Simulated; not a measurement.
# MoSe2/WS2: the cell at several levels of theory, part 2 of 2

The system is a MoSe2/WS2 bilayer, stacking AB, a generated structure that needn't be the ground state.

Plane waves.

**3. Relaxing with r2SCAN+rVV10**

The cell of step 2 is the starting point.

The input, input.yaml:

```yaml
crystal:
  lattice:
    - [3.215348758, 0.0, 0.0]
    - [-1.607674379, 2.7845737065, 0.0]
    - [0.0, 0.0, 44.1502933648]
  atoms:
    - { symbol: Mo, position: [0.3333333333, 0.6666666667, 0.2464133256] }
    - { symbol: Se, position: [0.6666666667, 0.3333333333, 0.2848151053] }
    - { symbol: Se, position: [0.6666666667, 0.3333333333, 0.2079214766] }
    - { symbol: W, position: [0.6666666667, 0.3333333333, 0.3878039548] }
    - { symbol: S, position: [0.0, 0.0, 0.4230435689] }
    - { symbol: S, position: [0.0, 0.0, 0.3525946831] }
  periodic: [true, true, false]
kpoints:
  mp_grid: { grid: [12, 12, 1] }
hamiltonian:
  xc: r2scan
  dispersion: rvv10
scf:
  occupations: { method: fermi_dirac, width: 0.02 }
relax:
  f_tol: 0.005
  cell: {}
```

Run with:

```sh
$ dft run input.yaml --threads 4 --pin off --max-ram 5529MiB --backend cpu --events-out ev --progress --plain --runs-dir out
```

What it wrote, shortened:

```text
Warning: RAYON_NUM_THREADS=4 ignored (pool sized by the plan → 4); use --threads N
[...]
Pseudopotentials: kind: paw
Pseudopotential: Mo, paw, valence charge 14, recommended cutoff 500 eV (meta_gga), Mo.paw
Pseudopotential: Se, paw, valence charge 16, recommended cutoff 500 eV (meta_gga), Se.paw
Pseudopotential: W, paw, valence charge 14, recommended cutoff 500 eV (meta_gga), W.paw
Pseudopotential: S, paw, valence charge 6, recommended cutoff 500 eV (meta_gga), S.paw
Functional definition: r2SCAN+rVV10
[...]
Crystal: 6 atoms, lattice volume = 395.294 Å³
Basis set: ecut = 500 eV, 9947 PW (Γ), exchange–correlation on 108×108×1440 points (64 copies of the dense FFT grid, shifted against one another)
Bands: 44, of which v1, the nominal top of the filled ones, is band 36 counted from 1 (35 counted from 0)
Symmetry: 6 space group operations
[...]
       -0.000000      -0.000000       0.000000
  P = ½ c Tr σ = 0.0037 N/m
--- Relaxed structure (6 steps of the walk, 5 accepted, 1 SCFs on fresh bases) ---
  F+E_penalty+E_count = -28129.49015134 eV   max|allowed force component| = 2.456e-3 eV/Å   (the final SCF, on the basis selected at the relaxed cell)
  cell:  # Å, volume = 399.5814 Å³
    - [3.2327381231805155, 6.435357859338179e-19, 5.19741729105988e-82]
    - [-1.6163690615902577, 2.799633338456754, -6.988760341517203e-84]
    - [7.136628571528447e-81, 4.0095254299332925e-81, 44.1502933648]
  atoms:
    - { symbol: Mo, position: [0.33333333333333337, 0.6666666666666666, 0.24423436014391936] }
    - { symbol: Se, position: [0.6666666666666666, 0.33333333333333326, 0.2823278658185579] }
    - { symbol: Se, position: [0.6666666666666666, 0.33333333333333326, 0.20613488705793637] }
    - { symbol: W, position: [0.6666666666666666, 0.33333333333333326, 0.3899716731133252] }
    - { symbol: S, position: [1.8411030610318478e-17, -8.635067969181115e-17, 0.4248841520355846] }
    - { symbol: S, position: [1.8717909227190676e-17, -8.635067969181115e-17, 0.35503917613067654] }
```

It took 2.8 min on 4 threads of Arm Neoverse V2, shared host; peak memory 1.9 GiB.

The steps:

```csv
step,energy change (meV/atom),largest force (eV/Å),area (Å²/atom)
1,0.0,0.2435,1.492
2*,2.6,0.4447,1.536
3,-3.3,0.0321,1.508
4,-3.4,0.0226,1.508
5,-3.3,0.0208,1.509
6,-3.4,0.0024,1.508
7,-3.4,0.0025,1.508
```

A star marks a trial step that the optimiser took back.

The table lists every geometry solved, with passes on a fresh basis, whose energies don't compare exactly with the rows above.

|  | before | after | change |
| --- | --- | --- | --- |
| a (Å) | 3.215 | 3.233 | +0.54 % |
| area (Å²/atom) | 1.492 | 1.508 | +1.08 % |
| shortest distance (Å) | 2.421 | 2.421 | -0.03 % |
| thickness (Å) | 9.498 | 9.658 | +0.160 Å |

**4. Relaxation with PBE-D4**

Edit input.yaml of step 3 so:

```diff
@@ -16,4 +16,4 @@
 hamiltonian:
-  xc: r2scan
-  dispersion: rvv10
+  xc: pbe
+  dispersion: d4
 scf:
```

Run with:

```sh
$ dft run input.yaml --threads 4 --pin off --max-ram 5529MiB --backend cpu --events-out ev --progress --plain --runs-dir out
```

What it wrote, shortened:

```text
Warning: RAYON_NUM_THREADS=4 ignored (pool sized by the plan → 4); use --threads N
[...]
[... 6 set-up lines as earlier in the session ...]
[...]
Crystal: 6 atoms, lattice volume = 395.294 Å³
Basis set: ecut = 420 eV, 7839 PW (Γ), exchange–correlation on 48×48×600 points (8 copies of the dense FFT grid, shifted against one another)
Bands: 44, of which v1, the nominal top of the filled ones, is band 36 counted from 1 (35 counted from 0)
[... 1 set-up line as earlier in the session ...]
Space group: P3m1 (ITA 156), of the structure as read, at distance tolerance 7.3e-5 Å
[...]
       -0.000000       0.000000       0.000000
  P = ½ c Tr σ = 0.0075 N/m
--- Relaxed structure (3 steps of the walk, 2 accepted, 1 SCFs on fresh bases) ---
  F+E_penalty+E_count = -28089.95653582 eV   max|allowed force component| = 1.113e-3 eV/Å   (the final SCF, on the basis selected at the relaxed cell)
  cell:  # Å, volume = 395.3648 Å³
    - [3.215635870677001, 1.0625302521964718e-20, 1.498765957822109e-83]
    - [-1.6078179353385005, 2.7848223533267746, -1.7715132773346568e-83]
    - [2.057971364936576e-82, -1.6206197892150975e-82, 44.1502933648]
  atoms:
    - { symbol: Mo, position: [0.3333333333333333, 0.6666666666666665, 0.2460998271324639] }
    - { symbol: Se, position: [0.6666666666666666, 0.3333333333333332, 0.2845031937473323] }
    - { symbol: Se, position: [0.6666666666666666, 0.3333333333333332, 0.20762725849193664] }
    - { symbol: W, position: [0.6666666666666666, 0.3333333333333332, 0.388111667688621] }
    - { symbol: S, position: [1.762641496902611e-17, -8.635067969181116e-17, 0.4233400980560342] }
    - { symbol: S, position: [1.7635997173094298e-17, -8.635067969181116e-17, 0.35291006918361206] }
```

Wall time 33 s (4 threads of Arm Neoverse V2, shared host); peak memory 0.9 GiB.

The path of the relaxation:

```csv
step,energy change (meV/atom),largest force (eV/Å),area (Å²/atom)
1,0.0,0.0159,1.492
2*,0.1,0.0514,1.494
3,0.0,0.0011,1.492
4,0.0,0.0011,1.492
```

A star marks a trial step that the optimiser took back.

The table lists every geometry solved, with passes on a fresh basis, whose energies don't compare exactly with the rows above.

|  | before | after | change |
| --- | --- | --- | --- |
| a (Å) | 3.215 | 3.216 | +0.01 % |
| area (Å²/atom) | 1.492 | 1.492 | +0.02 % |
| shortest distance (Å) | 2.421 | 2.421 | -0.00 % |
| thickness (Å) | 9.498 | 9.524 | +0.026 Å |

**5. The cells side by side**

What follows sums up all 2 parts.

```
       level  a (Å)  area (Å²/atom)  SCF geometries
  PBE-D3(BJ)  3.215           1.492               9
r2SCAN+rVV10  3.233           1.508               7
      PBE-D4  3.216           1.492               4
```

The first relaxation changed the area by -21.9 % from the start. The area spreads over 1.1 % between the levels.
